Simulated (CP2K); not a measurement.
# AM1 run of GeH2ClO (SMILES [O][GeH2][Cl]), part 2 of 2

CP2K 2026.2.

**3. The singlet cation**

calc.inp

```
&force_eval
 method QS
 &dft
  charge 1
  &qs
   method AM1
   eps_default 1.0E-10
   &se
    &coulomb
     cutoff [angstrom] 50
     rc_range [angstrom] 0
    &end
    &exchange
     cutoff [angstrom] 50
     rc_range [angstrom] 0
    &end
   &end
  &end
  &poisson
   periodic NONE
   poisson_solver ANALYTIC
  &end
  &scf
   scf_guess ATOMIC
   eps_scf 1.0E-06
   max_scf 50
   &ot
    minimizer DIIS
    preconditioner FULL_ALL
   &end
   &outer_scf
    eps_scf 1.0E-06
    max_scf 5
   &end
  &end
  &print
   &moments
    periodic F
    reference COM
    max_moment 1
   &end
   &mo_cubes
    nlumo 3
    nhomo -1
    write_cube F
   &end
   &hirshfeld OFF
   &end
  &end
 &end
 &subsys
  &cell
   abc 12.8 12.6 12.5
   periodic NONE
  &end
  &coord
   UNIT bohr
   O     -0.5147614    -1.1183399     3.0717498
   Ge     0.2337591    -0.1534458    -0.0651956
   Cl    -2.5456501     2.4379357    -1.4719077
   H      0.1530678    -2.5394140    -1.6988638
   H      2.7676929     1.2339912     0.0857936
  &end
  &topology
   &center_coordinates
   &end
  &end
 &end
 &print
  &forces ON
  &end
 &end
&end

&global
 project_name calc
 run_type ENERGY_FORCE
 print_level MEDIUM
&end
```

Started as:

```bash
OMP_NUM_THREADS=1 cp2k.psmp -i calc.inp > calc.out 2>&1
```

Log:

```text
CP2K| version string:                                       CP2K version 2026.2
 CP2K| Input file name                                                  calc.inp

 GLOBAL| Basis set file name                                           BASIS_SET
 GLOBAL| Potential file name                                           POTENTIAL
 GLOBAL| Coordinate file name                                      __STD_INPUT__
 GLOBAL| Method name                                                        CP2K
 GLOBAL| Project name                                                       calc
 GLOBAL| Run type                                                   ENERGY_FORCE
 GLOBAL| FFT library                                                       FFTW3
 GLOBAL| Diagonalization library                                       ScaLAPACK
 GLOBAL| Global print level                                               MEDIUM
 GLOBAL| Total number of message passing processes                             1
 GLOBAL| Number of threads for this process                                    1
 GLOBAL| CPU model name                          AMD EPYC 7R43 64-Core Processor

 CELL| Volume [angstrom^3]:                                          2016.000000
 CELL| Vector a [angstrom]:      12.800     0.000     0.000   |a| =    12.800000
 CELL| Vector b [angstrom]:       0.000    12.600     0.000   |b| =    12.600000
 CELL| Vector c [angstrom]:       0.000     0.000    12.500   |c| =    12.500000
 CELL| Angle (b,c), alpha [degree]:                                    90.000000
 CELL| Angle (a,c), beta  [degree]:                                    90.000000
 CELL| Angle (a,b), gamma [degree]:                                    90.000000
 CELL| Numerically orthorhombic:                                             YES
 CELL| Periodicity                                                          NONE

 GENERATE|  Preliminary Number of Bonds generated:                             0
 GENERATE|  Achieved consistency in connectivity generation.

                                   2008 - 2015

 SEMIEMPIRICAL|                             Coulomb Integral cutoff/taper values
 SEMIEMPIRICAL| Cutoff [a.u.]                                             94.486
 SEMIEMPIRICAL| Taper  [a.u.]                                             94.486
 SEMIEMPIRICAL| Range  [a.u.]                                              0.000

 SEMIEMPIRICAL|                            Exchange Integral cutoff/taper values
 SEMIEMPIRICAL| Cutoff [a.u.]                                             94.486
 SEMIEMPIRICAL| Taper  [a.u.]                                             94.486
 SEMIEMPIRICAL| Range  [a.u.]                                              0.000

 ATOMIC KIND INFORMATION

  1. Atomic kind: O                                     Number of atoms:       1

     Orbital Basis Set                                             Oxygen_STO-6G

       Number of orbital shell sets:                                           2
       Number of orbital shells:                                               2
       Number of primitive Cartesian functions:                               12
       Number of Cartesian basis functions:                                    4
       Number of spherical basis functions:                                    4
       Norm type:                                                              2

     AE Potential information for                                         Oxygen
       Gaussian exponent of the core charge distribution:               3.753049
       Electronic configuration (s p d ...):                       2   4   0   0

  2. Atomic kind: Ge                                    Number of atoms:       1

     Orbital Basis Set                                          Germanium_STO-6G

       Number of orbital shell sets:                                           2
       Number of orbital shells:                                               2
       Number of primitive Cartesian functions:                               12
       Number of Cartesian basis functions:                                    4
       Number of spherical basis functions:                                    4
       Norm type:                                                              2

     AE Potential information for                                      Germanium
       Gaussian exponent of the core charge distribution:               1.343725
       Electronic configuration (s p d ...):                       2   2   0   0

  3. Atomic kind: Cl                                    Number of atoms:       1

     Orbital Basis Set                                           Chlorine_STO-6G

       Number of orbital shell sets:                                           2
       Number of orbital shells:                                               2
       Number of primitive Cartesian functions:                               12
       Number of Cartesian basis functions:                                    4
       Number of spherical basis functions:                                    4
       Norm type:                                                              2

     AE Potential information for                                       Chlorine
       Gaussian exponent of the core charge distribution:               2.040608
       Electronic configuration (s p d ...):                       2   5   0   0

  4. Atomic kind: H                                     Number of atoms:       2

     Orbital Basis Set                                           Hydrogen_STO-6G

       Number of orbital shell sets:                                           1
       Number of orbital shells:                                               1
       Number of primitive Cartesian functions:                                6
       Number of Cartesian basis functions:                                    1
       Number of spherical basis functions:                                    1
       Norm type:                                                              2

     AE Potential information for                                       Hydrogen
       Gaussian exponent of the core charge distribution:              12.500000
       Electronic configuration (s p d ...):                       1   0   0   0

 MOLECULE KIND INFORMATION

 All atoms are their own molecule, skipping detailed information

 TOTAL NUMBERS AND MAXIMUM NUMBERS

  Total number of            - Atomic kinds:                                   4
                             - Atoms:                                          5
                             - Shell sets:                                     8
                             - Shells:                                         8
                             - Primitive Cartesian functions:                 48
                             - Cartesian basis functions:                     14
                             - Spherical basis functions:                     14

  Maximum angular momentum of the orbital basis functions:                     1

 MODULE QUICKSTEP: ATOMIC COORDINATES IN ANGSTROM

   Atom Kind Element         X             Y             Z       Z(eff)     Mass
      1    1 O     8      6.068850      5.735050      7.512250   6.0000  15.9994
      2    2 Ge   32      6.464950      6.245650      5.852250   4.0000  72.6400
      3    3 Cl   17      4.994150      7.616950      5.107850   7.0000  35.4530
      4    4 H     1      6.422250      4.983050      4.987750   1.0000   1.0079
      5    4 H     1      7.805850      6.979850      5.932150   1.0000   1.0079

 SCF PARAMETERS         Density guess:                                    ATOMIC
                        --------------------------------------------------------
                        max_scf:                                              50
                        max_scf_history:                                       0
                        max_diis:                                              4
                        --------------------------------------------------------
                        eps_scf:                                        1.00E-06
                        eps_scf_history:                                0.00E+00
                        eps_diis:                                       0.00E+00
                        eps_eigval:                                     1.00E-05
                        --------------------------------------------------------
                        level_shift [a.u.]:                             0.000000
                        --------------------------------------------------------
                        Outer loop SCF in use
                        No variables optimised in outer loop
                        eps_scf                                         1.00E-06
                        max_scf                                                5
                        No outer loop optimization
                        step_size                                       5.00E-01

 PW_GRID| Information for grid number                                          1
 PW_GRID| Cutoff [a.u.]                                                      1.0
 PW_GRID| spherical cutoff:                                                   NO
 PW_GRID|   Bounds   1             -6       5                Points:          12
 PW_GRID|   Bounds   2             -6       5                Points:          12
 PW_GRID|   Bounds   3             -6       5                Points:          12
 PW_GRID| Volume element (a.u.^3)   7.873         Volume (a.u.^3)     13604.6425
 PW_GRID| Grid span                                                    FULLSPACE

 POISSON| Solver                                                        ANALYTIC
 POISSON| Periodicity                                                       NONE

 Extrapolation method: initial_guess

 Number of electrons:                                                         18
 Number of occupied orbitals:                                                  9
 Number of molecular orbitals:                                                 9

 Number of orbital functions:                                                 14
 Number of independent orbital functions:                                     14

 SCF WAVEFUNCTION OPTIMIZATION

  ----------------------------------- OT ---------------------------------------
  Minimizer      : DIIS                : direct inversion
                                         in the iterative subspace
                                         using   7 DIIS vectors
                                         safer DIIS on
  Preconditioner : FULL_ALL            : diagonalization, state selective
  Precond_solver : DEFAULT
  stepsize       :    0.15000000                  energy_gap     :    0.08000000
  eps_taylor     :   0.10000E-15                  max_taylor     :             4
  ----------------------------------- OT ---------------------------------------

  Step     Update method      Time    Convergence         Total energy    Change
  ------------------------------------------------------------------------------
     1 OT DIIS     0.15E+00    0.0     0.23618113       -27.7506904527 -2.78E+01
     2 OT DIIS     0.15E+00    0.0     0.15446815       -28.6015286677 -8.51E-01
     3 OT DIIS     0.15E+00    0.0     0.10553689       -28.8620259728 -2.60E-01
     4 OT DIIS     0.15E+00    0.0     0.06795969       -28.9448308737 -8.28E-02
     5 OT DIIS     0.15E+00    0.0     0.04425689       -28.9964954145 -5.17E-02
     6 OT DIIS     0.15E+00    0.0     0.03084020       -29.0379836862 -4.15E-02
     7 OT DIIS     0.15E+00    0.0     0.01875490       -29.0414615986 -3.48E-03
     8 OT DIIS     0.15E+00    0.0     0.00893685       -29.0469482819 -5.49E-03
     9 OT DIIS     0.15E+00    0.0     0.00839219       -29.0493513509 -2.40E-03
    10 OT DIIS     0.15E+00    0.0     0.00329811       -29.0506015766 -1.25E-03
    11 OT DIIS     0.15E+00    0.0     0.00229057       -29.0509656860 -3.64E-04
    12 OT DIIS     0.15E+00    0.0     0.00158691       -29.0511830935 -2.17E-04
    13 OT DIIS     0.15E+00    0.0     0.00129050       -29.0512759423 -9.28E-05
    14 OT DIIS     0.15E+00    0.0     0.00108203       -29.0513537824 -7.78E-05
    15 OT DIIS     0.15E+00    0.0     0.00091978       -29.0514150540 -6.13E-05
    16 OT DIIS     0.15E+00    0.0     0.00083573       -29.0514611887 -4.61E-05
    17 OT DIIS     0.15E+00    0.0     0.00074941       -29.0515149457 -5.38E-05
    18 OT DIIS     0.15E+00    0.0     0.00063821       -29.0515841834 -6.92E-05
    19 OT DIIS     0.15E+00    0.0     0.00053269       -29.0516546175 -7.04E-05
    20 OT DIIS     0.15E+00    0.0     0.00040718       -29.0516924527 -3.78E-05
    21 OT DIIS     0.15E+00    0.0     0.00028996       -29.0517195495 -2.71E-05
    22 OT DIIS     0.15E+00    0.0     0.00021889       -29.0517309764 -1.14E-05
    23 OT DIIS     0.15E+00    0.0     0.00015210       -29.0517346172 -3.64E-06
    24 OT DIIS     0.15E+00    0.0     0.00010831       -29.0517360961 -1.48E-06
    25 OT DIIS     0.15E+00    0.0     0.00008061       -29.0517365353 -4.39E-07
    26 OT DIIS     0.15E+00    0.0     0.00006106       -29.0517366766 -1.41E-07
    27 OT DIIS     0.15E+00    0.0     0.00003935       -29.0517368563 -1.80E-07
    28 OT DIIS     0.15E+00    0.0     0.00002462       -29.0517369983 -1.42E-07
    29 OT DIIS     0.15E+00    0.0     0.00001046       -29.0517370709 -7.26E-08
    30 OT DIIS     0.15E+00    0.0     0.00000562       -29.0517370769 -5.95E-09
    31 OT DIIS     0.15E+00    0.0     0.00000327       -29.0517370779 -1.07E-09
    32 OT DIIS     0.15E+00    0.0     0.00000237       -29.0517370782 -2.44E-10
    33 OT DIIS     0.15E+00    0.0     0.00000139       -29.0517370784 -2.15E-10
    34 OT DIIS     0.15E+00    0.0     0.00000079       -29.0517370785 -5.80E-11

  *** SCF run converged in    34 steps ***

  Core-core repulsion energy [eV]:                            702.86209818196471
  Core Hamiltonian energy [eV]:                             -1268.59568484676265
  Two-electron integral energy [eV]:                         -449.60876535351201
  Electronic energy [eV]:                                   -1493.40006752351883

  Total energy [eV]:                                         -790.53796934155412

  Atomic reference energy [eV]:                               802.03893354413663
  Heat of formation [kcal/mol]:                               265.21855611982960

  outer SCF iter =    1 RMS gradient =   0.79E-06 energy =        -29.0517370785
  outer SCF loop converged in   1 iterations or   34 steps

 POPULATION ANALYSIS

  # Atom   Element   Kind        Atomic population                    Net charge
       1      O         1                 5.995333                      0.004667
       2      Ge        2                 3.282626                      0.717374
       3      Cl        3                 7.132969                     -0.132969
       4      H         4                 0.794553                      0.205447
       5      H         4                 0.794520                      0.205480
 # Total charge                          18.000000                      1.000000

 SE_DIPOLE| Dipole type                                             non-periodic
 SE_DIPOLE| Moment [a.u.]          -1.53685967       1.12521352      -0.12757503
 SE_DIPOLE| Moment [Debye]         -3.90630728       2.86000723      -0.32426335
 SE_DIPOLE| Derivative [a.u.]       0.00000000       0.00000000       0.00000000

 *** WARNING in qs_scf_post_se.F:140 :: Printing of MO cube files not ***
 *** implemented for Semi-Empirical method.                           ***

 ENERGY| Total FORCE_EVAL ( QS ) energy [hartree]            -29.051737078475981

 FORCES| Atomic forces [hartree/bohr]
 FORCES|   Atom     x               y               z               |f|
 FORCES|      1 -8.66053838E-04 -1.79365220E-03  5.06480030E-03   5.44237444E-03
 FORCES|      2 -3.36556239E-02  2.64862532E-02 -6.68031861E-03   4.33456951E-02
 FORCES|      3  6.72018121E-03 -8.31492386E-03  7.73280699E-03   1.31945102E-02
 FORCES|      4  3.11927138E-03 -2.37514690E-02 -1.04203450E-02   2.61236622E-02
 FORCES|      5  2.46822252E-02  7.37379187E-03  4.30305630E-03   2.61170699E-02
 FORCES| Sum    -4.16333634E-17 -9.71445147E-17  0.00000000E+00
 FORCES| Total atomic force                                       1.05690083E-16

 MEMORY| Estimated peak process memory [MiB]                                 187

 -------------------------------------------------------------------------------
 ----                             MULTIGRID INFO                            ----
 -------------------------------------------------------------------------------
 total grid count     :          1806              cutoff [a.u.]            1.00

 -------------------------------------------------------------------------------
 -                                                                             -
 -                                T I M I N G                                  -
 -                                                                             -
 -------------------------------------------------------------------------------
 SUBROUTINE                       CALLS  ASD         SELF TIME        TOTAL TIME
                                MAXIMUM       AVERAGE  MAXIMUM  AVERAGE  MAXIMUM
 CP2K                                 1  1.0    0.005    0.005    0.484    0.484
 qs_forces                            1  2.0    0.000    0.000    0.471    0.471
 qs_energies                          1  3.0    0.000    0.000    0.470    0.470
 scf_env_do_scf                       1  4.0    0.000    0.000    0.466    0.466
 scf_env_do_scf_inner_loop           34  5.0    0.002    0.002    0.457    0.457
 qs_scf_new_mos                      34  6.0    0.000    0.000    0.424    0.424
 qs_scf_loop_do_ot                   34  7.0    0.000    0.000    0.424    0.424
 ot_scf_mini                         34  8.0    0.000    0.000    0.407    0.407
 dbcsr_multiply_generic             755 11.3    0.020    0.020    0.369    0.369
 ot_mini                             34  9.0    0.000    0.000    0.283    0.283
 qs_ot_get_derivative                34 10.0    0.000    0.000    0.220    0.220
 make_m2s                          1510 12.3    0.011    0.011    0.169    0.169
 qs_ot_get_derivative_diag           33 11.0    0.001    0.001    0.168    0.168
 multiply_cannon                    755 12.3    0.063    0.063    0.100    0.100
 make_images                       1510 13.3    0.028    0.028    0.098    0.098
 -------------------------------------------------------------------------------

 -------------------------------------------------------------------------------
```

It took 1.8 s on 1 thread of AMD EPYC 7R43 (Zen 3), shared host; peak memory 0.18 GiB.

**4. Results**

The summary covers parts 1 to 2.

At AM1:

```
                                                  quantity           value
                             doublet GeH2ClO: total energy    -29.51458 Eh
                            doublet GeH2ClO: dipole moment          2.72 D
       doublet GeH2ClO: HOMO energy (highest over α and β)       -11.66 eV
doublet GeH2ClO: heat of formation at this unrelaxed shape  -25.2 kcal/mol
                 doublet GeH2ClO: largest force on an atom      2.468 eV/Å
                              singlet cation: total energy    -29.05174 Eh
 singlet cation: heat of formation at this unrelaxed shape  265.2 kcal/mol
                  singlet cation: largest force on an atom      2.229 eV/Å
        vertical ionisation energy (to the singlet cation)       12.595 eV
```

**Reading.** The vertical ionisation energy comes to 12.59 eV (290 kcal/mol). The largest force (doublet GeH2ClO) is 2.47 eV/Å: the shape isn't a stationary point for this species at this level. Only the singlet of the ionised species was computed; a triplet could lie lower.
